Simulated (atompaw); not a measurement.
# Changing the settings of a PAW (atompaw) potential for P

One potential is built and tested. Then one design choice at a time is changed, to learn what it costs or gains.

Program: atompaw 4.2.0.5. Reference atom: PBE, scalar-relativistic, spherical and spin-unpolarised. All values are calculated.

6 further runs of the same task are left out: 3 that didn't finish, 3 set aside as unsound or not needed.

### Step 1. The atom and the settings

The settings as typed:

* element: phosphorus (P, Z = 15)
* type: PAW
* frozen core: [Ne]
* valence charge: 5
* reference configuration: 3s2 3p2 (charge +1)
* partial waves: 3s (bound): rc 1.55 bohr; 3s channel at -0.55 Ry: rc 1.35 bohr; 3p (bound): rc 1.20 bohr; 3p channel at 0.35 Ry: rc 1.55 bohr; 3d channel at 0.35 Ry: rc 1.55 bohr; 3d channel at 1.5 Ry: rc 1.55 bohr
* local potential: bessel scheme, radius 1.45 bohr
* core correction: smooth core density matched at 0.95 bohr
* augmentation charge: sinc compensation charge, radius 1.15 bohr; PAW radius 1.55 bohr; waves and projectors: custom rrkj gramschmidtortho

An earlier all-electron run gives the scale for the radii.

All-electron outer shells of the reference configuration (PBE, scalar-relativistic, ld1.x):

```
shell  level (eV)  outermost node (bohr)  outermost maximum (bohr)
   2p     -135.15                      –                      0.36
   3s      -23.29                   0.65                      1.56
   3p      -14.22                   0.64                      1.76
   3d       -3.87                      –                      2.83
```

### Step 2. The first potential

P.input

```
P 15
GGA-PBE scalarrelativistic loggrid 1500 logderivrange -4 5 226
3 3 0 0 0 0
3 1 2
0 0 0
c
c
v
c
v
2
1.55 1.15 1.45 0.95
y
-0.55
n
y
0.35
n
y
0.35
y
1.5
n
custom rrkj gramschmidtortho sinc
bessel
1.55
1.35
1.20
1.55
1.55
1.55
PWSCFOUT
UPFDX 0.0125d0 UPFXMIN -7.d0 UPFZMESH 15.d0
END
```

On the command line:

```sh
$ atompaw < P.input > P.log
```

The output, the file P (summary file):

```text
 Completed calculations for P (AE)

 Exchange-correlation type: GGA, Perdew-Burke-Ernzerhof

 Radial integration grid is logarithmic 
 r0 =   5.3031253E-04 h =   7.9546880E-03   n =      1500 rmax =   8.0000000E+01

 Scalar relativistic calculation

 AEatom converged in  22 iterations
   nz     =  15.00
   delta  =       3.666640807254E-17

 All Electron Orbital energies:         
  n  l      occupancy      energy
  1  0      2.0000000E+00 -1.5398112E+02
  2  0      2.0000000E+00 -1.3569708E+01
  3  0      2.0000000E+00 -1.7115808E+00
  2  1      6.0000000E+00 -9.9331761E+00
  3  1      2.0000000E+00 -1.0447943E+00

 Total energy
   Total                    :     -683.08922020658940

 ---
 Completed calculations for P (SC)

 Exchange-correlation type: GGA, Perdew-Burke-Ernzerhof

 Radial integration grid is logarithmic 
 r0 =   5.3031253E-04 h =   7.9546880E-03   n =      1500 rmax =   8.0000000E+01

 Scalar relativistic calculation

 SCatom converged in   1 iterations
   nz     =  15.00
   delta  =       2.495293804636E-17

 Valence Electron Orbital energies:         
  n  l      occupancy      energy
   3  0      2.0000000E+00 -1.7115808E+00
   3  1      2.0000000E+00 -1.0447943E+00

 Total energy
   Total                    :     -683.08922020543446
   Valence                  :      -54.43632485248168

 PAW parameters: 
       lmax =            2
         rc =    1.5591216668406103     
        irc =         1005
   rc_shape =    1.1522590779859019     
    rc_vloc =    1.4513660152812233     
    rc_core =   0.95190989381670266     
   Vloc: truncated form - Vps(r)=A.sin(qr)/r for r<rc
   Projector type: RRKJ pseudization + Gram-Schmidt ortho.
   Sinc^2 compensation charge shape zeroed at   1.1523E+00

 Number of basis functions     6
 No.   n  nodes  l      Energy         Cp coeff         Occ
  1    3    2    0   -0.1711581E+01  0.1000000E+01  0.2000000E+01
  2  999    3    0   -0.5500000E+00 -0.6053050E-01  0.0000000E+00
  3    3    1    1   -0.1044794E+01  0.1000000E+01  0.2000000E+01
  4  999    2    1    0.3500000E+00 -0.3840146E+00  0.0000000E+00
  5  999    0    2    0.3500000E+00  0.1000000E+01  0.0000000E+00
  6  999    1    2    0.1500000E+01 -0.5210265E-02  0.0000000E+00

 Eigenvalues of overlap operator (in the basis of projectors):
    1        1.65551683E-01
    2        3.27239299E-01
    3        1.19009138E+00
    4        5.35689872E+00
    5        8.54478987E+00
    6        9.06544421E+00

 Orbital leakage outside PAW augmentation regions
   orb  is_core?  %out_of_sphere
   1 0    T           0.00
   2 0    T           0.10
   3 0    F          61.74
   2 1    T           0.18
   3 1    F          73.81

 Summary of PAW energies
   Total valence energy     :    -54.43605185788762
   Smooth energy            :     24.38880981751278
   One center               :    -78.82486167540040
   Smooth kinetic           :      3.86436143758715
   Vloc energy              :      1.68073080074551
   Smooth exch-corr         :     -7.38842959488708
   One-center xc            :    -38.04366300066236
```

It took 0.6 s on 1 thread, shared host.

Partial waves on a coarse radial grid (AE all-electron, PS pseudo):

| r (bohr) | 3s AE | 3s PS |
| --- | --- | --- |
| 0.060 | 0.2046 | 0.0363 |
| 0.119 | 0.0640 | 0.0721 |
| 0.179 | -0.1335 | 0.1089 |
| 0.238 | -0.2844 | 0.1454 |
| 0.298 | -0.3698 | 0.1831 |
| 0.358 | -0.3905 | 0.2214 |
| 0.417 | -0.3610 | 0.2597 |
| 0.477 | -0.2947 | 0.2992 |
| 0.537 | -0.2048 | 0.3391 |
| 0.596 | -0.1033 | 0.3788 |
| 0.656 | 0.0055 | 0.4193 |
| 0.715 | 0.1124 | 0.4591 |
| 0.775 | 0.2171 | 0.4992 |
| 0.835 | 0.3150 | 0.5386 |
| 0.894 | 0.4031 | 0.5763 |
| 0.954 | 0.4834 | 0.6132 |
| 1.013 | 0.5530 | 0.6476 |
| 1.073 | 0.6144 | 0.6804 |
| 1.133 | 0.6665 | 0.7104 |
| 1.192 | 0.7094 | 0.7369 |
| 1.252 | 0.7446 | 0.7604 |
| 1.312 | 0.7721 | 0.7801 |
| 1.371 | 0.7921 | 0.7955 |
| 1.431 | 0.8057 | 0.8068 |
| 1.490 | 0.8133 | 0.8135 |
| 1.550 | 0.8157 | 0.8157 |

### Step 3. Logarithmic derivatives

Taken from the files of the generation run. The phase is arctan(r·u′/u) with u = r·R, unwrapped, with energies in Ry. A pole is an energy at which the radial function vanishes at the test radius. The pseudo phase is shifted by a multiple of π to meet the all-electron one at the reference energy. Levels narrower than the energy grid can be missing from the poles. The last column is the largest difference on the grid between −1 and +1 Ry.

| channel | radius (bohr) | reference (Ry) | poles AE | poles PS | window around the reference with phases within 0.05 rad (Ry) | largest difference near zero (rad) |
| --- | --- | --- | --- | --- | --- | --- |
| s | 1.56 | -1.71 | 4.16 | 4.13 | the whole range | 0.000 |
| p | 1.56 | -1.04 | none | 4.93 | the whole range | 0.000 |
| d | 1.56 | 0.35 | 4.96 | 4.97 | the whole range | 0.000 |

Phases (rad) along the scan:

| E (Ry) | p AE | p PS | d AE | d PS |
| --- | --- | --- | --- | --- |
| -4.00 | 1.144 | 1.143 | 1.232 | 1.233 |
| -3.52 | 1.099 | 1.098 | 1.209 | 1.209 |
| -3.04 | 1.040 | 1.039 | 1.181 | 1.181 |
| -2.56 | 0.959 | 0.959 | 1.145 | 1.146 |
| -2.08 | 0.845 | 0.845 | 1.100 | 1.100 |
| -1.60 | 0.675 | 0.674 | 1.040 | 1.040 |
| -1.12 | 0.414 | 0.414 | 0.956 | 0.956 |
| -0.64 | 0.038 | 0.037 | 0.833 | 0.833 |
| -0.16 | -0.395 | -0.396 | 0.641 | 0.641 |
| 0.32 | -0.755 | -0.755 | 0.330 | 0.330 |
| 0.80 | -0.999 | -1.000 | -0.124 | -0.124 |
| 1.28 | -1.160 | -1.160 | -0.599 | -0.599 |
| 1.76 | -1.269 | -1.270 | -0.940 | -0.940 |
| 2.24 | -1.347 | -1.348 | -1.152 | -1.152 |
| 2.72 | -1.406 | -1.407 | -1.288 | -1.288 |
| 3.20 | -1.452 | -1.454 | -1.381 | -1.381 |
| 3.68 | -1.490 | -1.493 | -1.449 | -1.449 |
| 4.16 | -1.521 | -1.526 | -1.502 | -1.502 |
| 4.64 | -1.548 | -1.554 | -1.545 | -1.545 |

### Step 4. Cutoff and ghost test in a Bessel basis

This step uses the generator's waves and projectors in a separate script. Basis: spherical Bessel functions vanishing at 20 bohr, q² up to the cutoff; potential fixed at the reference.

All-electron valence levels (Ry): 3s -1.7116, 3p -1.0448. The lowest levels of each channel (Ry) by cutoff; the last column sums, over occupied levels, occupation times the distance from the level at 400 Ry. A positive value at high cutoff is not a bound level.

| cutoff (Ry) | s #1 | p #1 | d #1 | f #1 | Σ f·Δε (mRy) |
| --- | --- | --- | --- | --- | --- |
| 8 | -1.6995 | -1.0373 | -0.2529 | -0.0504 | 39.3 |
| 12 | -1.7083 | -1.0414 | -0.2656 | -0.0504 | 13.5 |
| 15 | -1.7104 | -1.0414 | -0.2707 | -0.0504 | 9.2 |
| 18 | -1.7113 | -1.0416 | -0.2769 | -0.0504 | 7.0 |
| 30 | -1.7115 | -1.0434 | -0.2838 | -0.0504 | 3.0 |
| 40 | -1.7116 | -1.0445 | -0.2847 | -0.0504 | 0.6 |
| 50 | -1.7116 | -1.0447 | -0.2847 | -0.0504 | 0.3 |
| 400 | -1.7116 | -1.0448 | -0.2848 | -0.0504 | 0.0 |

The sum stays within 10 mRy from 15 Ry and within 1 mRy from 40 Ry. The sum leaves out empty levels, which can need more. Ghost test: no level below the all-electron spectrum of its channel (s, p, d, f tested).

### Step 5. Variant: waves (dropped: 3d channel at 1.5 Ry)

P.input, as its differences from that of step 2:

```diff
@@ -20,4 +20,2 @@
 0.35
-y
-1.5
 n
@@ -30,3 +28,2 @@
 1.55
-1.55
 PWSCFOUT
```

On the command line:

```sh
$ atompaw < P.input > P.log
```

The output, the file P (summary file):

```text
 Completed calculations for P (AE)

 Exchange-correlation type: GGA, Perdew-Burke-Ernzerhof

 Radial integration grid is logarithmic 
 r0 =   5.3031253E-04 h =   7.9546880E-03   n =      1500 rmax =   8.0000000E+01

 Scalar relativistic calculation

 AEatom converged in  22 iterations
   nz     =  15.00
   delta  =       3.666640807254E-17

[... all-electron levels as in step 2 ...]

 Total energy
   Total                    :     -683.08922020658940

 ---
 Completed calculations for P (SC)

 Exchange-correlation type: GGA, Perdew-Burke-Ernzerhof

 Radial integration grid is logarithmic 
 r0 =   5.3031253E-04 h =   7.9546880E-03   n =      1500 rmax =   8.0000000E+01

 Scalar relativistic calculation

 SCatom converged in   1 iterations
   nz     =  15.00
   delta  =       2.495293804636E-17

 Valence Electron Orbital energies:         
  n  l      occupancy      energy
   3  0      2.0000000E+00 -1.7115808E+00
   3  1      2.0000000E+00 -1.0447943E+00

 Total energy
   Total                    :     -683.08922020543446
   Valence                  :      -54.43632485248168

 PAW parameters: 
       lmax =            2
         rc =    1.5591216668406103     
        irc =         1005
   rc_shape =    1.1522590779859019     
    rc_vloc =    1.4513660152812233     
    rc_core =   0.95190989381670266     
   Vloc: truncated form - Vps(r)=A.sin(qr)/r for r<rc
   Projector type: RRKJ pseudization + Gram-Schmidt ortho.
   Sinc^2 compensation charge shape zeroed at   1.1523E+00

 Number of basis functions     5
 No.   n  nodes  l      Energy         Cp coeff         Occ
  1    3    2    0   -0.1711581E+01  0.1000000E+01  0.2000000E+01
  2  999    3    0   -0.5500000E+00 -0.6053050E-01  0.0000000E+00
  3    3    1    1   -0.1044794E+01  0.1000000E+01  0.2000000E+01
  4  999    2    1    0.3500000E+00 -0.3840146E+00  0.0000000E+00
  5  999    0    2    0.3500000E+00  0.1000000E+01  0.0000000E+00

 Eigenvalues of overlap operator (in the basis of projectors):
    1        1.65551683E-01
    2        1.19009138E+00
    3        5.35689872E+00
    4        5.65772231E+00
    5        8.54478987E+00

 Orbital leakage outside PAW augmentation regions
   orb  is_core?  %out_of_sphere
   1 0    T           0.00
   2 0    T           0.10
   3 0    F          61.74
   2 1    T           0.18
   3 1    F          73.81

 Summary of PAW energies
   Total valence energy     :    -54.43605185788762
   Smooth energy            :     24.38880981751278
   One center               :    -78.82486167540040
   Smooth kinetic           :      3.86436143758715
   Vloc energy              :      1.68073080074551
   Smooth exch-corr         :     -7.38842959488708
   One-center xc            :    -38.04366300066236
```

Wall time 0.52 s (1 thread, shared host).

With this change the loose cutoff stays at 15 Ry and there is no bound ghost.

### Step 6. Changed: local potential bessel scheme, radius 1.42 bohr

P.input, as its differences from that of step 5:

```diff
@@ -11,3 +11,3 @@
 2
-1.55 1.15 1.45 0.95
+1.55 1.15 1.42 0.95
 y
@@ -20,2 +20,4 @@
 0.35
+y
+1.5
 n
@@ -28,2 +30,3 @@
 1.55
+1.55
 PWSCFOUT
```

On the command line:

```sh
$ atompaw < P.input > P.log
```

What the program wrote to the file P (summary file):

```text
 Completed calculations for P (AE)

 Exchange-correlation type: GGA, Perdew-Burke-Ernzerhof

 Radial integration grid is logarithmic 
 r0 =   5.3031253E-04 h =   7.9546880E-03   n =      1500 rmax =   8.0000000E+01

 Scalar relativistic calculation

 AEatom converged in  22 iterations
   nz     =  15.00
   delta  =       3.666640807254E-17

[... all-electron levels as in step 2 ...]

 Total energy
   Total                    :     -683.08922020658940

 ---
 Completed calculations for P (SC)

 Exchange-correlation type: GGA, Perdew-Burke-Ernzerhof

 Radial integration grid is logarithmic 
 r0 =   5.3031253E-04 h =   7.9546880E-03   n =      1500 rmax =   8.0000000E+01

 Scalar relativistic calculation

 SCatom converged in   1 iterations
   nz     =  15.00
   delta  =       2.495293804636E-17

 Valence Electron Orbital energies:         
  n  l      occupancy      energy
   3  0      2.0000000E+00 -1.7115808E+00
   3  1      2.0000000E+00 -1.0447943E+00

 Total energy
   Total                    :     -683.08922020543446
   Valence                  :      -54.43632485248168

 PAW parameters: 
       lmax =            2
         rc =    1.5591216668406103     
        irc =         1005
   rc_shape =    1.1522590779859019     
    rc_vloc =    1.4284500236185929     
    rc_core =   0.95190989381670266     
   Vloc: truncated form - Vps(r)=A.sin(qr)/r for r<rc
   Projector type: RRKJ pseudization + Gram-Schmidt ortho.
   Sinc^2 compensation charge shape zeroed at   1.1523E+00

 Number of basis functions     6
 No.   n  nodes  l      Energy         Cp coeff         Occ
  1    3    2    0   -0.1711581E+01  0.1000000E+01  0.2000000E+01
  2  999    3    0   -0.5500000E+00 -0.5842994E-01  0.0000000E+00
  3    3    1    1   -0.1044794E+01  0.1000000E+01  0.2000000E+01
  4  999    2    1    0.3500000E+00 -0.3611420E+00  0.0000000E+00
  5  999    0    2    0.3500000E+00  0.1000000E+01  0.0000000E+00
  6  999    1    2    0.1500000E+01 -0.5580799E-02  0.0000000E+00

 Eigenvalues of overlap operator (in the basis of projectors):
    1        1.53714381E-01
    2        3.43945221E-01
    3        1.26859570E+00
    4        4.96781415E+00
    5        8.27629042E+00
    6        9.32681062E+00

 Orbital leakage outside PAW augmentation regions
   orb  is_core?  %out_of_sphere
   1 0    T           0.00
   2 0    T           0.10
   3 0    F          61.74
   2 1    T           0.18
   3 1    F          73.81

 Summary of PAW energies
   Total valence energy     :    -54.43604857773897
   Smooth energy            :     24.32786918836629
   One center               :    -78.76391776610525
   Smooth kinetic           :      3.86436143758715
   Vloc energy              :      1.61979017159902
   Smooth exch-corr         :     -7.38842959488708
   One-center xc            :    -38.04366300066236
```

It took 0.67 s on 1 thread, shared host.

Compared with the first run, the loose cutoff stays at 15 Ry and there is no bound ghost.

### Step 7. Results

Cutoffs, loose and tight: the cutoffs (Ry, on a coarse ladder) from which the occupation-weighted sum of valence levels, in a spherical-Bessel basis at the reference potential, stays within 10 and 1 mRy of its value at 400 Ry; empty and scattering waves don't count. The number of plane waves in a given cell goes as the cutoff to the power 3/2; it is given for the loose cutoff, relative to the first potential. The phase difference is the largest within 1 Ry of zero, over the channels with partial waves. A dash means not determined. 2 further runs were made in the same way; their inputs and logs are not shown.

```tsv
change	outcome	cutoff, loose	cutoff, tight	plane waves, relative	bound ghosts	phase difference near zero (rad)	lowest overlap eigenvalue (Bessel basis)
first potential	generated	15 Ry	40 Ry	1.00	none	0.000	0.037
waves (dropped: 3d channel at 1.5 Ry)	generated	15 Ry	40 Ry	1.00	none	0.001	0.037
local potential bessel scheme, radius 1.42 bohr	generated	15 Ry	40 Ry	1.00	none	0.000	0.034
waves 3p (bound): rc 1.12 bohr	failed: atompaw: The overlap operator has at least one negative eigenvalue!	–	–	–	–	–	–
waves 3p (bound): rc 0.94 bohr	failed: atompaw: The overlap operator has at least one negative eigenvalue!	–	–	–	–	–	–
```

In words: 2 of the changes stop the generator.

The first potential by itself. By its cutoff, 15 Ry for the looser tolerance, it is soft on the atom at that tolerance. The tighter tolerance needs 40 Ry, and converged work needs a cutoff nearer that. The slowest occupied level is 3p: taken alone it needs 35 Ry to come within 1 mRy, against 18 Ry for 3s. The Bessel-basis test finds no level below the valence levels. Near zero energy the phases of the channels with partial waves agree within 0.001 rad.
